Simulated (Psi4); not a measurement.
# M06-L/cc-pVDZ run of CH6GeO (SMILES C[O][GeH3])

What is the vertical ionisation energy of CH6GeO at M06-L/cc-pVDZ? 

Program for the calculation: Psi4 1.11.

3 further runs of the same task are left out: 3 set aside as unsound or not needed.

## 1. The system as given

CH6GeO: 9 atoms, total charge 0, spin state singlet. SMILES: `C[O][GeH3]`. The shape is that of a PBE0-D4/def2-TZVP optimisation.

Bond lengths: C1–O2 1.406 Å, O2–Ge3 1.779 Å, C1–H4 1.093 Å, C1–H5 1.099 Å, C1–H6 1.099 Å, Ge3–H7 1.542 Å, Ge3–H8 1.531 Å, Ge3–H9 1.542 Å. Some angles: C1–O2–Ge3 117.8°, O2–C1–H4 108.1°, O2–C1–H5 112.2°, O2–C1–H6 112.2°, O2–Ge3–H7 108.9°, O2–Ge3–H8 104.9°, O2–Ge3–H9 108.9°, H4–C1–H5 108.0°, H4–C1–H6 108.0°, H5–C1–H6 108.1°.

## 2. The energy at M06-L/cc-pVDZ

Contents of calc.dat:

```
memory 1600 MB

molecule {
  0 1
  C
  O 1 R2
  Ge 2 R3 1 A3
  H 1 R4 2 A4 3 D4
  H 1 R5 4 A5 2 D5
  H 1 R6 4 A6 5 D6
  H 3 R7 2 A7 1 D7
  H 3 R8 7 A8 2 D8
  H 3 R9 8 A9 7 D9

  R2 = 1.405623
  R3 = 1.779313
  A3 = 117.80494
  R4 = 1.0926
  A4 = 108.07752
  D4 = 179.97575
  R5 = 1.09865
  A5 = 108.03908
  D5 = 121.62982
  R6 = 1.098662
  A6 = 108.03305
  D6 = 116.75839
  R7 = 1.54183
  A7 = 108.94596
  D7 = -59.79833
  R8 = 1.530709
  A8 = 112.07007
  D8 = 115.66227
  R9 = 1.541783
  A9 = 112.06868
  D9 = -123.84426
  units angstrom
  symmetry c1
  no_reorient
  no_com
}

set basis cc-pVDZ
set puream true
set e_convergence 1e-09
set d_convergence 1e-08
set scf_type pk
set dft_radial_points 99
set dft_spherical_points 590

e_tot, wfn = energy("m06-l", return_wfn=True)
oeprop(wfn, "MULLIKEN_CHARGES", "LOWDIN_CHARGES", "WIBERG_LOWDIN_INDICES", title="M06-L")
print_variables()
```

Launch:

```console
$ psi4 calc.dat calc.out -n 1
```

calc.out:

```text
[...]
  Running in c1 symmetry.
[...]
  Nuclear repulsion =  205.435286236628940
[...]
  Multiplicity = 1
[...]
  Nalpha       = 26
  Nbeta        = 26
[...]
    Number of basis functions: 85
[...]
   @RKS iter   1: -2193.05252696864682   -2.89011e+00   1.44316e-02 DIIS/ADIIS
[...]
   @RKS iter  12: -2193.82904689775933   -6.36646e-12   3.49765e-09 DIIS
[...]
    Orbital Energies [Eh]
    ---------------------
    Doubly Occupied:
       1A   -398.135043     2A    -49.732156     3A    -44.152683
       4A    -44.152142     5A    -44.152110     6A    -18.958237
       7A    -10.097773     8A     -6.249575     9A     -4.372790
      10A     -4.369479    11A     -4.369238    12A     -1.162561
      13A     -1.156110    14A     -1.155650    15A     -1.153420
      16A     -1.153342    17A     -0.965071    18A     -0.635316
      19A     -0.517972    20A     -0.406122    21A     -0.401368
      22A     -0.394729    23A     -0.320834    24A     -0.317378
      25A     -0.260717    26A     -0.228841
[...]
  @RKS Final Energy: -2193.82904689775933
   => Energetics <=
    Nuclear Repulsion Energy =            205.4352862366289401
    One-Electron Energy =               -3461.7684870511088775
    Two-Electron Energy =                1157.7819218570186877
    DFT Exchange-Correlation Energy =     -95.2777679402977355
    Empirical Dispersion Energy =           0.0000000000000000
    VV10 Nonlocal Energy =                  0.0000000000000000
    Total Energy =                      -2193.8290468977593264
[...]
 Multipole Moments:
 ------------------------------------------------------------------------------------
     Multipole            Electronic (a.u.)      Nuclear  (a.u.)        Total (a.u.)
 ------------------------------------------------------------------------------------
 L = 1.  Multiply by 2.5417464519 to convert [e a0] to [Debye]
 Dipole X            :         -0.0001747            0.0001592           -0.0000155
 Dipole Y            :         -5.3790032            4.9833360           -0.3956672
 Dipole Z            :          8.2260767           -8.4095727           -0.1834959
 Magnitude           :                                                    0.4361459
[...]
  Mulliken Charges: (a.u.)
   Center  Symbol    Alpha    Beta     Spin     Total
       1     C     2.94901  2.94901  0.00000  0.10199
       2     O     4.27063  4.27063  0.00000 -0.54126
       3    GE    15.68171 15.68171  0.00000  0.63659
       4     H     0.47418  0.47418  0.00000  0.05163
       5     H     0.48469  0.48469  0.00000  0.03062
       6     H     0.48469  0.48469  0.00000  0.03062
       7     H     0.55571  0.55571  0.00000 -0.11143
       8     H     0.54367  0.54367  0.00000 -0.08735
       9     H     0.55571  0.55571  0.00000 -0.11142
   Total alpha = 26.00000, Total beta = 26.00000, Total charge = -0.00000
[...]
```

It took 72 s on 1 thread of Intel Xeon Platinum 8259CL at 2.50GHz (Skylake/Cascade Lake), shared host; peak memory 1.3 GiB.

## 3. The doublet cation at the same level

Contents of run.py:

```python
import psi4

psi4.set_memory(1600000000)
psi4.set_num_threads(1)
psi4.core.set_output_file('psi4.out', False)

m = psi4.geometry("""
1 2
C     -0.461600     0.939500    -0.879600
O     -0.657300    -0.383600    -0.447300
Ge     0.409500    -1.004400     0.834300
H     -1.194400     1.152600    -1.661500
H      0.540900     1.094500    -1.301500
H     -0.607700     1.666800    -0.069200
H      1.870200    -0.939000     0.345100
H     -0.054100    -2.444000     1.070300
H      0.242900    -0.128600     2.092200
units angstrom
symmetry c1
""")

options = {'basis': 'cc-pVDZ', 'reference': 'uks', 'puream': True, 'e_convergence': 1e-09, 'd_convergence': 1e-08, 'scf_type': 'pk', 'dft_radial_points': 99, 'dft_spherical_points': 590, 'maxiter': 100}
psi4.set_options(options)

result = psi4.energy("M06-L")
print('E =', round(result, 9))
```

Launch:

```console
$ python run.py
```

psi4.out:

```text
[...]
  Running in c1 symmetry.
[...]
  Nuclear repulsion =  205.435326497741073
[...]
  Multiplicity = 2
[...]
  Nalpha       = 26
  Nbeta        = 25
[...]
    Number of basis functions: 85
[...]
   @UKS iter   1: -2192.80674962554076   -2.64433e+00   1.38202e-02 DIIS/ADIIS
[...]
   @UKS iter  15: -2193.47307885858027   -1.81899e-12   3.75012e-09 DIIS
[...]
   @S^2 Observed:                7.551491366E-01
[...]
    Orbital Energies [Eh]
    ---------------------
    Alpha Occupied:
       1A   -398.369280     2A    -49.967410     3A    -44.388515
       4A    -44.387299     5A    -44.386580     6A    -19.320806
       7A    -10.348569     8A     -6.484706     9A     -4.610654
      10A     -4.604129    11A     -4.601893    12A     -1.405732
      13A     -1.393252    14A     -1.391300    15A     -1.386391
      16A     -1.386380    17A     -1.298809    18A     -0.903705
      19A     -0.772111    20A     -0.698343    21A     -0.679831
      22A     -0.660255    23A     -0.572105    24A     -0.546354
      25A     -0.535768    26A     -0.526379
    Alpha Virtual:
[...]
  @UKS Final Energy: -2193.47307885858027
   => Energetics <=
    Nuclear Repulsion Energy =            205.4353264977410731
    One-Electron Energy =               -3448.7075200074177701
    Two-Electron Energy =                1144.7254387180314552
    DFT Exchange-Correlation Energy =     -94.9263240669351518
    Empirical Dispersion Energy =           0.0000000000000000
    VV10 Nonlocal Energy =                  0.0000000000000000
    Total Energy =                      -2193.4730788585802657
[...]
 Multipole Moments:
 ------------------------------------------------------------------------------------
     Multipole            Electronic (a.u.)      Nuclear  (a.u.)        Total (a.u.)
 ------------------------------------------------------------------------------------
 L = 1.  Multiply by 2.5417464519 to convert [e a0] to [Debye]
 Dipole X            :          2.6424431           -2.5729426            0.0695005
 Dipole Y            :         -6.2124572            7.4078560            1.1953988
 Dipole Z            :          5.3460465           -5.8359365           -0.4898900
 Magnitude           :                                                    1.2937545
[...]
```

The script printed:

```text
E = -2193.473078859
```

Run time: 1.9 min. Hardware: 1 thread of Intel Xeon Platinum 8259CL at 2.50GHz (Skylake/Cascade Lake), shared host; peak memory 1.2 GiB.

## 4. Summary of results

Level: M06-L/cc-pVDZ.

```
                                          quantity           value
                      singlet CH6GeO: total energy  -2193.82905 Eh
                     singlet CH6GeO: dipole moment          1.11 D
                       singlet CH6GeO: HOMO energy        -6.23 eV
                       singlet CH6GeO: LUMO energy         0.39 eV
                     singlet CH6GeO: HOMO–LUMO gap         6.62 eV
                      doublet cation: total energy  -2193.47308 Eh
doublet cation: HOMO energy (highest over α and β)       -14.13 eV
 doublet cation: LUMO energy (lowest over α and β)       -13.03 eV
                              doublet cation: ⟨S²⟩           0.755
vertical ionisation energy (to the doublet cation)        9.686 eV
```

What this shows: The vertical ionisation energy comes to 9.69 eV (223 kcal/mol). The negative HOMO energy of the first species, 6.23 eV, lies 3.46 eV below that difference.
